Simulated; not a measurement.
# RbAl6: from a guess to a relaxed structure, part 2 of 2

Aim: relax a trial structure of RbAl6 and see where it ends.

DFT PBE, scalar-relativistic, plane waves, PAW.

### 4 Another rough relaxation

The end of the coarse run is made exact in the group found at a tolerance of 0.06 Å and reduced to its primitive cell.

Input file input.yaml:

```yaml
crystal:
  lattice:
    - [7.3727243556, 0.0, 0.0]
    - [0.0, 7.3727243556, 0.0]
    - [0.0, 0.0, 2.7562442608]
  atoms:
    - { symbol: Rb, position: [0.0, 0.0, 0.0] }
    - { symbol: Al, position: [0.3112326792, 0.3112326792, 0.5] }
    - { symbol: Al, position: [0.6887673208, 0.6887673208, 0.5] }
    - { symbol: Al, position: [0.6887673208, 0.3112326792, 0.5] }
    - { symbol: Al, position: [0.3112326792, 0.6887673208, 0.5] }
    - { symbol: Al, position: [0.0, 0.5, 0.0] }
    - { symbol: Al, position: [0.5, 0.0, 0.0] }
basis:
  ecutwfc: 420
kpoints:
  mp_grid: { grid: [4, 4, 6] }
hamiltonian:
  xc: pbe
scf:
  occupations: { method: gaussian, width: 0.1 }
  lower_state_search: "off"
output:
  forces: true
  stress: true
  eigenvalues: true
relax:
  adjacent_minimum: "off"
  f_tol: 0.04
  max_steps: 70
  cell: { stress_tol: 0.4 }
```

Command:

```sh
$ dft run input.yaml --threads 1 --pin off --max-ram 2560MiB --backend cpu --events-out ev --progress --plain --runs-dir out
```

Output, shortened:

```text
[...]
relax step   6: F+E_penalty+E_count = -6490.47958839 eV  Δ(F+E_penalty+E_count) = -2.388e-3 eV  max|allowed force component| = 5.037e-3 eV/Å  Δτ_max = 0.0000 Å  P = +0.082 GPa  Ω = 147.531 Å³  stress off target by 3.57e-1 GPa  SCF on the basis re-selected at this cell (its energy is not [...]
SCF converged after 5 iterations
Free energy (F): -6490.479588 eV
[...]
E sigma→0 (E₀):  -6490.471604 eV
[...]
    - { symbol: Al, position: [0.3091588896327576, 0.3091588896327576, 0.5] }
    - { symbol: Al, position: [0.6908411103672424, 0.6908411103672423, 0.5] }
    - { symbol: Al, position: [0.6908411103672424, 0.3091588896327576, 0.5] }
    - { symbol: Al, position: [0.3091588896327576, 0.6908411103672423, 0.5] }
    - { symbol: Al, position: [-3.529340157670183e-19, 0.5, 4.652028432530316e-34] }
    - { symbol: Al, position: [0.5, 1.3445105362553008e-19, -3.77666211735153e-34] }
```

Wall time 27 s (1 thread of Arm Neoverse V2, shared host); peak memory 0.38 GiB.

### 5 Full relaxation

The end of the coarse run is made exact in the group found at a tolerance of 0.06 Å and reduced to its primitive cell.

Input file input.yaml:

```yaml
crystal:
  lattice:
    - [7.0784887333, 0.0, 0.0]
    - [0.0, 7.0784887333, 0.0]
    - [0.0, 0.0, 2.9444458766]
  atoms:
    - { symbol: Rb, position: [0.0, 0.0, 0.0] }
    - { symbol: Al, position: [0.3091588896, 0.3091588896, 0.5] }
    - { symbol: Al, position: [0.6908411104, 0.6908411104, 0.5] }
    - { symbol: Al, position: [0.6908411104, 0.3091588896, 0.5] }
    - { symbol: Al, position: [0.3091588896, 0.6908411104, 0.5] }
    - { symbol: Al, position: [0.0, 0.5, 0.0] }
    - { symbol: Al, position: [0.5, 0.0, 0.0] }
basis:
  ecutwfc: 420
kpoints:
  mp_grid: { grid: [6, 6, 12] }
hamiltonian:
  xc: pbe
scf:
  occupations: { method: gaussian, width: 0.1 }
output:
  forces: true
  stress: true
  eigenvalues: true
  write_density: true
  write_potential: true
  elf: true
  volumetric_format: npy
relax:
  adjacent_minimum: "off"
  f_tol: 0.01
  max_steps: 80
  cell: { stress_tol: 0.05 }
```

Command:

```sh
$ dft run input.yaml --threads 1 --pin off --max-ram 2560MiB --backend cpu --events-out ev --progress --plain --runs-dir out
```

Output:

```text
Warning: RAYON_NUM_THREADS=1 ignored (pool sized by the plan → 1); use --threads N
[... 9 set-up lines as earlier in the session ...]
Crystal: 7 atoms, lattice volume = 147.531 Å³
Basis set: ecut = 420 eV, 2853 PW (Γ), exchange–correlation on 96×96×40 points (8 copies of the dense FFT grid, shifted against one another)
Bands: 21, of which v1, the nominal top of the filled ones, is band 14 counted from 1 (13 counted from 0)
[... 1 set-up line as earlier in the session ...]
Space group: P4/mmm (ITA 123), of the structure as read, at distance tolerance 5.3e-5 Å
k-points: 70 of 432
[... 8 set-up lines as earlier in the session ...]
SCF iter   1: F=—  HF=-6490.447504 eV  |F-HF|=—  |Δ(HF+E_count)|=         —  Δρ=1.69e-3  dr2=4.62e-3  ethr=1.77e-3  ⟨swp⟩=9.6  Hψ=9908  notcnv=0
preconditioner: auto → Kerker (q_TF=auto, 2.056 Å⁻¹)  [metal: Δε(μ)=0.007 eV  Ē_g=8.004 eV  σ=0.100 eV  W_gap=0.04  n_scr=20 (ndim 8)  ℏωp=15.3 eV  f_vac=0.000  D(μ)=4.44/eV (n_scr^D=30)]
SCF iter   2: F=—  HF=-6490.448047 eV  |F-HF|=—  |Δ(HF+E_count)|=   5.43e-4  Δρ=1.13e-3  dr2=2.37e-3  ethr=1.71e-5  ⟨swp⟩=2.1  Hψ=2500  notcnv=0
SCF iter   3: F=—  HF=-6490.448380 eV  |F-HF|=—  |Δ(HF+E_count)|=   3.34e-4  Δρ=1.64e-4  dr2=4.09e-5  ethr=8.77e-6  ⟨swp⟩=2.3  Hψ=2211  notcnv=0
SCF iter   4: F=—  HF=-6490.448426 eV  |F-HF|=—  |Δ(HF+E_count)|=   4.58e-5  Δρ=6.30e-5  dr2=7.69e-6  ethr=1.52e-7  ⟨swp⟩=2.3  Hψ=2055  notcnv=0
SCF iter   5: F=—  HF=-6490.448426 eV  |F-HF|=—  |Δ(HF+E_count)|=   5.36e-7  Δρ=1.32e-5  dr2=8.33e-7  ethr=2.85e-8  ⟨swp⟩=2.3  Hψ=2317  notcnv=0
SCF iter   6: F=—  HF=-6490.448425 eV  |F-HF|=—  |Δ(HF+E_count)|=   1.88e-7  Δρ=4.50e-6  dr2=1.17e-7  ethr=3.70e-10  ⟨swp⟩=13.4  Hψ=11510  notcnv=0
SCF iter   7: F=-6490.448425 eV  HF=-6490.448425 eV  |F-HF|=5.90e-9  |Δ(HF+E_count)|=   2.67e-8  Δρ=1.28e-6  dr2=7.60e-9  ethr=3.70e-10  ⟨swp⟩=8.1  Hψ=8150  notcnv=0
SCF 1 converged in 7 iterations: F = -6490.448425 eV  dr2 = 7.60e-9
relax step   1: F+E_penalty+E_count = -6490.44842540 eV  Δ(F+E_penalty+E_count) = +0.000e0 eV  max|allowed force component| = 8.105e-2 eV/Å  Δτ_max = 0.0000 Å  P = -0.059 GPa  Ω = 147.531 Å³  (7 SCF iters, dr2 threshold 1.00e-7 eV, accepted)
Crystal: 7 atoms, lattice volume = 147.575 Å³
Basis set: ecut = 420 eV, 2885 PW (Γ), exchange–correlation on 96×96×40 points (8 copies of the dense FFT grid, shifted against one another)
[... 2 set-up lines as earlier in the session ...]
iter 1 solved again at ethr=2.96e-5 eV; its pass at ethr=3.10e-3 eV (dr2=7.99e-3 eV) is discarded
SCF iter   1: F=—  HF=-6490.473441 eV  |F-HF|=—  |Δ(HF+E_count)|=         —  Δρ=1.15e-3  dr2=8.22e-3  ethr=2.96e-5  ⟨swp⟩=2.0  Hψ=9851  notcnv=0
preconditioner: auto → Kerker (q_TF=auto, 2.056 Å⁻¹)  [metal: Δε(μ)=0.010 eV  Ē_g=8.035 eV  σ=0.100 eV  W_gap=0.06  n_scr=20 (ndim 8)  ℏωp=15.3 eV  f_vac=0.000  D(μ)=4.15/eV (n_scr^D=22)]
SCF iter   2: F=—  HF=-6490.472398 eV  |F-HF|=—  |Δ(HF+E_count)|=   1.04e-3  Δρ=6.90e-4  dr2=2.90e-3  ethr=2.96e-5  ⟨swp⟩=1.0  Hψ=1470  notcnv=0
SCF iter   3: F=—  HF=-6490.471846 eV  |F-HF|=—  |Δ(HF+E_count)|=   5.52e-4  Δρ=1.05e-4  dr2=3.63e-5  ethr=1.08e-5  ⟨swp⟩=2.0  Hψ=1782  notcnv=0
SCF iter   4: F=—  HF=-6490.471917 eV  |F-HF|=—  |Δ(HF+E_count)|=   7.14e-5  Δρ=2.95e-5  dr2=3.03e-6  ethr=1.35e-7  ⟨swp⟩=2.3  Hψ=2317  notcnv=0
SCF iter   5: F=-6490.471917 eV  HF=-6490.471917 eV  |F-HF|=1.77e-7  |Δ(HF+E_count)|=   4.37e-7  Δρ=7.33e-6  dr2=2.68e-7  ethr=2.59e-9  ⟨swp⟩=11.5  Hψ=11473  notcnv=0
SCF 2 converged in 5 iterations: F = -6490.471917 eV  dr2 = 2.68e-7
relax step   2: F+E_penalty+E_count = -6490.47191674 eV  Δ(F+E_penalty+E_count) = -2.349e-2 eV  max|allowed force component| = 4.918e-2 eV/Å  Δτ_max = 0.0307 Å  P = +0.213 GPa  Ω = 147.575 Å³  energy of the carried Pulay correction = -1.008e-5 eV  (5 SCF iters, dr2 threshold 7.00e-7 eV, accepted)
Crystal: 7 atoms, lattice volume = 148.005 Å³
iter 1 solved again at ethr=5.19e-6 eV; its pass at ethr=3.10e-3 eV (dr2=1.40e-3 eV) is discarded
SCF iter   1: F=—  HF=-6490.475528 eV  |F-HF|=—  |Δ(HF+E_count)|=         —  Δρ=6.07e-4  dr2=1.51e-3  ethr=5.19e-6  ⟨swp⟩=2.6  Hψ=9481  notcnv=0
preconditioner: auto → Kerker (q_TF=auto, 2.055 Å⁻¹)  [metal: Δε(μ)=0.019 eV  Ē_g=8.048 eV  σ=0.100 eV  W_gap=0.11  n_scr=20 (ndim 8)  ℏωp=15.3 eV  f_vac=0.000  D(μ)=4.08/eV (n_scr^D=22)]
SCF iter   2: F=—  HF=-6490.475289 eV  |F-HF|=—  |Δ(HF+E_count)|=   2.39e-4  Δρ=3.49e-4  dr2=4.70e-4  ethr=5.19e-6  ⟨swp⟩=1.0  Hψ=1470  notcnv=0
SCF iter   3: F=—  HF=-6490.475210 eV  |F-HF|=—  |Δ(HF+E_count)|=   7.96e-5  Δρ=5.25e-5  dr2=1.19e-5  ethr=1.74e-6  ⟨swp⟩=1.9  Hψ=1767  notcnv=0
SCF iter   4: F=—  HF=-6490.475206 eV  |F-HF|=—  |Δ(HF+E_count)|=   3.49e-6  Δρ=1.52e-5  dr2=9.59e-7  ethr=4.39e-8  ⟨swp⟩=2.5  Hψ=2151  notcnv=0
SCF iter   5: F=-6490.475206 eV  HF=-6490.475206 eV  |F-HF|=3.82e-8  |Δ(HF+E_count)|=   2.83e-7  Δρ=3.70e-6  dr2=5.94e-8  ethr=1.96e-9  ⟨swp⟩=10.9  Hψ=11098  notcnv=0
SCF 3 converged in 5 iterations: F = -6490.475206 eV  dr2 = 5.94e-8
relax step   3: F+E_penalty+E_count = -6490.47520577 eV  Δ(F+E_penalty+E_count) = -3.289e-3 eV  max|allowed force component| = 1.855e-2 eV/Å  Δτ_max = 0.0034 Å  P = +0.125 GPa  Ω = 148.005 Å³  energy of the carried Pulay correction = -1.087e-4 eV  (5 SCF iters, dr2 threshold 5.29e-7 eV, accepted)
Crystal: 7 atoms, lattice volume = 148.407 Å³
iter 1 solved again at ethr=4.61e-7 eV; its pass at ethr=3.10e-3 eV (dr2=1.24e-4 eV) is discarded
SCF iter   1: F=—  HF=-6490.475405 eV  |F-HF|=—  |Δ(HF+E_count)|=         —  Δρ=1.41e-4  dr2=1.29e-4  ethr=4.61e-7  ⟨swp⟩=2.0  Hψ=9153  notcnv=0
preconditioner: auto → Kerker (q_TF=auto, 2.054 Å⁻¹)  [metal: Δε(μ)=0.011 eV  Ē_g=8.034 eV  σ=0.100 eV  W_gap=0.06  n_scr=20 (ndim 8)  ℏωp=15.2 eV  f_vac=0.000  D(μ)=4.14/eV (n_scr^D=22)]
SCF iter   2: F=—  HF=-6490.475385 eV  |F-HF|=—  |Δ(HF+E_count)|=   2.07e-5  Δρ=8.18e-5  dr2=4.20e-5  ethr=4.61e-7  ⟨swp⟩=1.0  Hψ=1470  notcnv=0
SCF iter   3: F=—  HF=-6490.475411 eV  |F-HF|=—  |Δ(HF+E_count)|=   2.60e-5  Δρ=1.51e-5  dr2=1.77e-6  ethr=1.56e-7  ⟨swp⟩=2.1  Hψ=2193  notcnv=0
SCF iter   4: F=—  HF=-6490.475410 eV  |F-HF|=—  |Δ(HF+E_count)|=   2.78e-7  Δρ=5.64e-6  dr2=1.12e-7  ethr=4.10e-10  ⟨swp⟩=8.1  Hψ=9967  notcnv=0
SCF iter   5: F=-6490.475410 eV  HF=-6490.475410 eV  |F-HF|=8.62e-9  |Δ(HF+E_count)|=   3.15e-8  Δρ=1.44e-6  dr2=1.18e-8  ethr=4.10e-10  ⟨swp⟩=8.0  Hψ=8115  notcnv=0
SCF 4 converged in 5 iterations: F = -6490.475410 eV  dr2 = 1.18e-8
relax step   4: F+E_penalty+E_count = -6490.47541024 eV  Δ(F+E_penalty+E_count) = -2.045e-4 eV  max|allowed force component| = 4.299e-3 eV/Å  Δτ_max = 0.0040 Å  P = -0.049 GPa  Ω = 148.407 Å³  energy of the carried Pulay correction = -2.007e-4 eV  (5 SCF iters, dr2 threshold 1.11e-7 eV, accepted)
Crystal: 7 atoms, lattice volume = 148.275 Å³
iter 1 solved again at ethr=9.84e-9 eV; its pass at ethr=3.10e-3 eV (dr2=2.66e-6 eV) is discarded
SCF iter   1: F=—  HF=-6490.475446 eV  |F-HF|=—  |Δ(HF+E_count)|=         —  Δρ=3.32e-5  dr2=2.85e-6  ethr=9.84e-9  ⟨swp⟩=3.0  Hψ=9672  notcnv=0
preconditioner: auto → Kerker (q_TF=auto, 2.054 Å⁻¹)  [metal: Δε(μ)=0.013 eV  Ē_g=8.037 eV  σ=0.100 eV  W_gap=0.07  n_scr=20 (ndim 8)  ℏωp=15.2 eV  f_vac=0.000  D(μ)=4.12/eV (n_scr^D=22)]
SCF iter   2: F=—  HF=-6490.475482 eV  |F-HF|=—  |Δ(HF+E_count)|=   3.58e-5  Δρ=2.15e-5  dr2=1.11e-6  ethr=9.84e-9  ⟨swp⟩=2.0  Hψ=2422  notcnv=0
SCF iter   3: F=-6490.475481 eV  HF=-6490.475481 eV  |F-HF|=2.90e-9  |Δ(HF+E_count)|=   3.87e-7  Δρ=3.02e-6  dr2=1.86e-8  ethr=7.88e-11  ⟨swp⟩=6.8  Hψ=9294  notcnv=0
SCF 5 converged in 3 iterations: F = -6490.475481 eV  dr2 = 1.86e-8
relax step   5: F+E_penalty+E_count = -6490.47548137 eV  Δ(F+E_penalty+E_count) = -7.113e-5 eV  max|allowed force component| = 4.056e-4 eV/Å  Δτ_max = 0.0006 Å  P = +0.002 GPa  Ω = 148.275 Å³  energy of the carried Pulay correction = -1.705e-4 eV  (3 SCF iters, dr2 threshold 2.13e-8 eV, accepted)
Initial wavefunctions: pseudopotential atomic-orbital guess (no wavefunctions were taken with the density)
iter 1 solved again at ethr=4.91e-7 eV; its pass at ethr=3.10e-3 eV (dr2=1.33e-4 eV) is discarded
SCF iter   1: F=—  HF=-6490.475826 eV  |F-HF|=—  |Δ(HF+E_count)|=         —  Δρ=2.03e-5  dr2=1.07e-7  ethr=4.91e-7  ⟨swp⟩=3.1  Hψ=13795  notcnv=0
eigensolver tolerance schedule: the retry pair's looser diagonalisation over-reported the residual by 1239.80 of it (diagonalisation noise at 0.24 of the residual, at the tolerance the schedule requests for it); recorded, not acted on — ethr = c·dr2/N_el stays at c = 1.0e-1
SCF iter   2: F=—  HF=-6490.475865 eV  |F-HF|=—  |Δ(HF+E_count)|=   3.89e-5  Δρ=1.06e-5  dr2=2.16e-8  ethr=3.96e-10  ⟨swp⟩=3.1  Hψ=3102  notcnv=0
SCF iter   3: F=—  HF=-6490.475865 eV  |F-HF|=—  |Δ(HF+E_count)|=   2.41e-7  Δρ=3.41e-6  dr2=3.83e-9  ethr=8.01e-11  ⟨swp⟩=2.0  Hψ=2266  notcnv=0
SCF iter   4: F=—  HF=-6490.475865 eV  |F-HF|=—  |Δ(HF+E_count)|=   2.56e-8  Δρ=3.04e-7  dr2=2.18e-10  ethr=1.42e-11  ⟨swp⟩=2.0  Hψ=2287  notcnv=0
SCF iter   5: F=-6490.475865 eV  HF=-6490.475865 eV  |F-HF|=5.46e-12  |Δ(HF+E_count)|=  8.55e-11  Δρ=6.09e-8  dr2=1.18e-11  ethr=1.00e-12  ⟨swp⟩=7.4  Hψ=7562  notcnv=0
SCF 6 converged in 5 iterations: F = -6490.475865 eV  dr2 = 1.18e-11
relax step   6: F+E_penalty+E_count = -6490.47586533 eV  Δ(F+E_penalty+E_count) = -3.840e-4 eV  max|allowed force component| = 2.284e-4 eV/Å  Δτ_max = 0.0000 Å  P = +0.006 GPa  Ω = 148.275 Å³  stress off target by 1.10e-2 GPa  SCF on the basis re-selected at this cell (its energy is not comparable with the rows above)  (5 SCF iters)
basis re-selected at this cell: Δ(F+E_penalty+E_count) = -3.840e-4 eV, ΔP = +0.004 GPa vs the last step (what re-selecting the basis moved, of the pressure what is left beyond the Pulay correction that the steps carried, after the strain that the cell walked since its last selection, with what the two solves' SCF thresholds leave and, on support functions, any second-order correction that the steps lacked; it is no measure of the basis error at this ecutwfc). This SCF's stress stands 1.10e-2 GPa from its target on what of the cell is left free (relax.cell.stress_tol is 5.00e-2 GPa) and its largest allowed force component is 2.28e-4 eV/Å (relax.f_tol is 1.00e-2 eV/Å): within both
SCF converged after 5 iterations
Free energy (F): -6490.475865 eV
Harris-Foulkes:  -6490.475865 eV  (|F-HF|=5.46e-12)
Internal energy: -6490.455282 eV  (E = F + TS)
E sigma→0 (E₀):  -6490.465574 eV
Entropy (-TS):   -0.020583 eV (-2.940 meV/atom)
Fermi energy:    6.711842 eV
--- Per-component energies (eV) ---
  E_band       = -20.010032
  E_kinetic    = 322.180280
  E_local      = -580.246361  (includes V_loc(G=0)·N_el)
  E_nonlocal   = 236.857818
  E_hartree    = 182.723342
  E_xc         = -365.174451
  E_vxc        = -305.679674  (∫ρ·V_xc dr)
  E_paw        = -5421.595941  (= ΣΔE_a)
  E_vpaw       = -58.568811  (= ΣTr[D̂ρ^β])
  E_aug_tail   = -0.000013  (compensation charges beyond the density's cutoff)
  E_ewald      = -865.199956
  E_smearing   = -0.020583  (= −TS)
  E_closure    = 0.000000  (closes the sum)
  Σ components = -6490.475865   (vs F -6490.475865, Δ=0.00e0)
--- Forces (eV/Å), atoms counted from 1 ---
  atom   1  Rb     0.00000000     0.00000000     0.00000000
  atom   2  Al     0.00022843     0.00022843     0.00000000
  atom   3  Al    -0.00022843    -0.00022843     0.00000000
  atom   4  Al    -0.00022843     0.00022843     0.00000000
  atom   5  Al     0.00022843    -0.00022843     0.00000000
  atom   6  Al    -0.00000000     0.00000000     0.00000000
  atom   7  Al    -0.00000000    -0.00000000     0.00000000
  max |Σ_I F_I| component: 3.47e-18 eV/Å
--- Stress (GPa, compression-positive) ---
        0.011029       0.000000       0.000000
        0.000000       0.011029       0.000000
        0.000000       0.000000      -0.003075
  P = ⅓ Tr σ = 0.0063 GPa (0.063 kbar)
--- Band table (eV; the first three rows and the last of 70) ---
  k-point 0: bands = ["-21.5556", "-5.7692", "-5.7692", "-3.6498", "-2.8654", "-0.6261", "-0.0300", "-0.0300", "1.7841", "2.4730", "4.1724", "4.1724", "6.2772", "8.1321", "8.6090", "8.6090", "9.9453", "10.1736", "10.7988", "10.8317", "10.8317"]
  k-point 1: bands = ["-21.5140", "-5.7225", "-5.7225", "-3.9877", "-2.7353", "-0.5046", "0.0866", "0.0866", "1.9049", "2.5948", "4.2722", "4.2722", "6.4209", "8.2437", "8.7083", "8.7083", "10.0532", "10.2887", "10.8992", "10.9213", "10.9213"]
  k-point 2: bands = ["-21.3975", "-5.5914", "-5.5914", "-4.8121", "-2.3614", "-0.1409", "0.4356", "0.4356", "2.2614", "2.9589", "4.5680", "4.5680", "6.7908", "8.5712", "8.9449", "8.9919", "8.9919", "10.6339", "10.8247", "10.8958", "10.8958"]
  k-point 69: bands = ["-20.8686", "-7.4664", "-4.9964", "-4.9964", "2.0345", "2.2989", "2.2989", "2.8601", "2.9640", "2.9640", "5.1332", "5.6659", "6.6514", "7.5315", "7.8179", "7.8179", "8.0053", "8.0245", "8.0245", "8.0928", "8.0928"]
--- Relaxed structure (5 steps of the walk, 5 accepted, 1 SCFs on fresh bases) ---
  F+E_penalty+E_count = -6490.47586533 eV   max|allowed force component| = 2.284e-4 eV/Å   (the final SCF, on the basis selected at the relaxed cell)
  cell:  # Å, volume = 148.2748 Å³
    - [7.1733965149699594, 4.0312478601785144e-36, 0.0]
    - [5.200309739630284e-34, 7.1733965149699594, 0.0]
    - [0.0, 0.0, 2.881493009872446]
  atoms:
    - { symbol: Rb, position: [-3.0633718957126814e-19, 8.752491130607675e-21, 0.0] }
    - { symbol: Al, position: [0.31154357778646546, 0.31154357778646546, 0.5] }
    - { symbol: Al, position: [0.6884564222135345, 0.6884564222135345, 0.5] }
    - { symbol: Al, position: [0.6884564222135345, 0.31154357778646546, 0.5] }
    - { symbol: Al, position: [0.31154357778646546, 0.6884564222135345, 0.5] }
    - { symbol: Al, position: [-3.0633718957126823e-19, 0.5000000000000001, 0.0] }
    - { symbol: Al, position: [0.5000000000000001, 8.752491130607714e-21, 0.0] }
```

It took 72 s on 1 thread of Arm Neoverse V2, shared host; peak memory 0.48 GiB.

Relaxation path:

| step | energy from step 1 (eV/cell) | largest force component (eV/Å) | pressure (GPa) | volume (Å³) |
| --- | --- | --- | --- | --- |
| 1 | 0.0000 | 0.0810 | -0.06 | 147.53 |
| 2 | -0.0235 | 0.0492 | 0.21 | 147.58 |
| 3 | -0.0268 | 0.0186 | 0.13 | 148.00 |
| 4 | -0.0270 | 0.0043 | -0.05 | 148.41 |
| 5 | -0.0271 | 0.0004 | 0.00 | 148.27 |
| 6 | -0.0274 | 0.0002 | 0.01 | 148.27 |

Step 1 is the start. Step 6 repeats the geometry before it on a plane-wave basis chosen anew for that cell, so its energy need not be comparable with the rows above.

|  | before | after | change |
| --- | --- | --- | --- |
| a (Å) | 7.078 | 7.173 | +1.3 % |
| b (Å) | 7.078 | 7.173 | +1.3 % |
| c (Å) | 2.944 | 2.881 | -2.1 % |
| volume (Å³/atom) | 21.08 | 21.18 | +0.5 % |
| shortest distance (Å) | 2.702 | 2.704 | +0.1 % |
| space group (0.01 Å) | P4/mmm | P4/mmm | same |

The run keeps the 16 symmetry operations of the start, so it could not have lowered the symmetry.

Density in a lattice plane of the grid's cell (edges 7.17 and 7.17 Å, at 0.000 of the third edge), which holds Rb and Al.

Ten even steps from ' ' (0.05 e/Å³) to '@' (2.06 e/Å³):
```
@@@@##--                                  --##@@
##**--..                                  ..--**
::..                                          ..
                                                
                                                
                                                
                                                
                                                
                                                
                                                
                                                
                                                
                                                
                                                
                                                
                                                
::..                                          ..
##**--..                                  ..--**
@@@@##--                                  --##@@
==%%@@==..                              ..==@@%%
```
Columns run along the first of these edges and rows up along the second, over one cell in 24 and 20 even steps from the bottom left corner. Atoms in the plane (fractional): Rb at (1.00, 0.00), Al at (1.00, 0.50), Al at (0.50, 0.00).

ELF in the same plane.

Ten even steps from '0' (0.00) to '9' (0.86):
```
479940147740104774104997
999610246774347764201699
774102456666566665420147
110124666654445666642101
111346777653335677764311
445567787643234678776554
777766776542224567766777
357765555422122455556775
103664433211111233446630
521554332210001223345512
103664433211111233446630
357765555422122455556775
777766776542224567766777
445567787643234678776554
111346777653335677764311
110124666654445666642101
774102456666566665420147
999610246774347764201699
479940147740104774104997
039951146612521664115993
```
Columns run along the first of these edges and rows up along the second, over one cell in 24 and 20 even steps from the bottom left corner. Atoms in the plane (fractional): Rb at (1.00, 0.00), Al at (1.00, 0.50), Al at (0.50, 0.00).

Both are smooth fields of the valence electrons: close to the nuclei they are not physical.

The highest ELF values outside the cores: 0.79 on the Al–Al line, 1.4 Å from Al; 0.71 beside Al, off the lines to its neighbours, 1.0 Å from Al.

### 6 A run with other settings

input.yaml, as its differences from that of step 5:

```diff
@@ -6,3 +6,3 @@
   atoms:
-    - { symbol: Rb, position: [0.0, 0.0, 0.0] }
+    - { symbol: Rb, position: [0.0, 0.0, 0.0], spin: 2.0 }
     - { symbol: Al, position: [0.3091588896, 0.3091588896, 0.5] }
@@ -21,10 +21,7 @@
   occupations: { method: gaussian, width: 0.1 }
+  max_iter: 60
 output:
   forces: true
+  eigenvalues: true
   stress: true
-  eigenvalues: true
-  write_density: true
-  write_potential: true
-  elf: true
-  volumetric_format: npy
 relax:
```

Command:

```sh
$ dft run input.yaml --threads 1 --pin off --max-ram 2560MiB --backend cpu --events-out ev --progress --plain --runs-dir out
```

Output:

```text
Error: inconsistent input (magnetization.spin_polarized): false but per-atom `spin:`, `per_species`, `initial_magnetization`, `magnetic_field`, or `spin_locking` is set
```

It took 0.02 s on 1 thread of Arm Neoverse V2, shared host; peak memory 0.031 GiB.

### 7 Why it ended so

The program refused the input before any cycle. The line that matters: «inconsistent input (magnetization.spin_polarized): false but per-atom `spin:`, `per_species`, `initial_magnetization`, `magnetic_field`, or `spin_locking` is set»

Moments need two spin channels, and the input asks for one.

Remedy: switch spin polarisation on, or remove the moments.

### 8 Outcome

This closing draws on all 2 parts. Changes of volume or cell count from the first structure of part 1.

| quantity | value |
| --- | --- |
| symmetry at the end (tolerance 0.05 Å) | space group P4/mmm (No. 123) |
| conventional cell | a = 7.173 Å, b = 7.173 Å, c = 2.881 Å, α = 90.00°, β = 90.00°, γ = 90.00° |
| volume | 21.18 Å³/atom |
| energy over the elements | +0.27 eV/atom |
| gap on the mesh | none (metal) |

**Reading.** The space group P4/mmm (No. 123) is kept, and the volume per atom shrinks by 11.4 % from the first guess. The formation energy is positive, so the separate elements lie lower. No finished test with a distortion of lower symmetry is shown, so the end may be a saddle point.
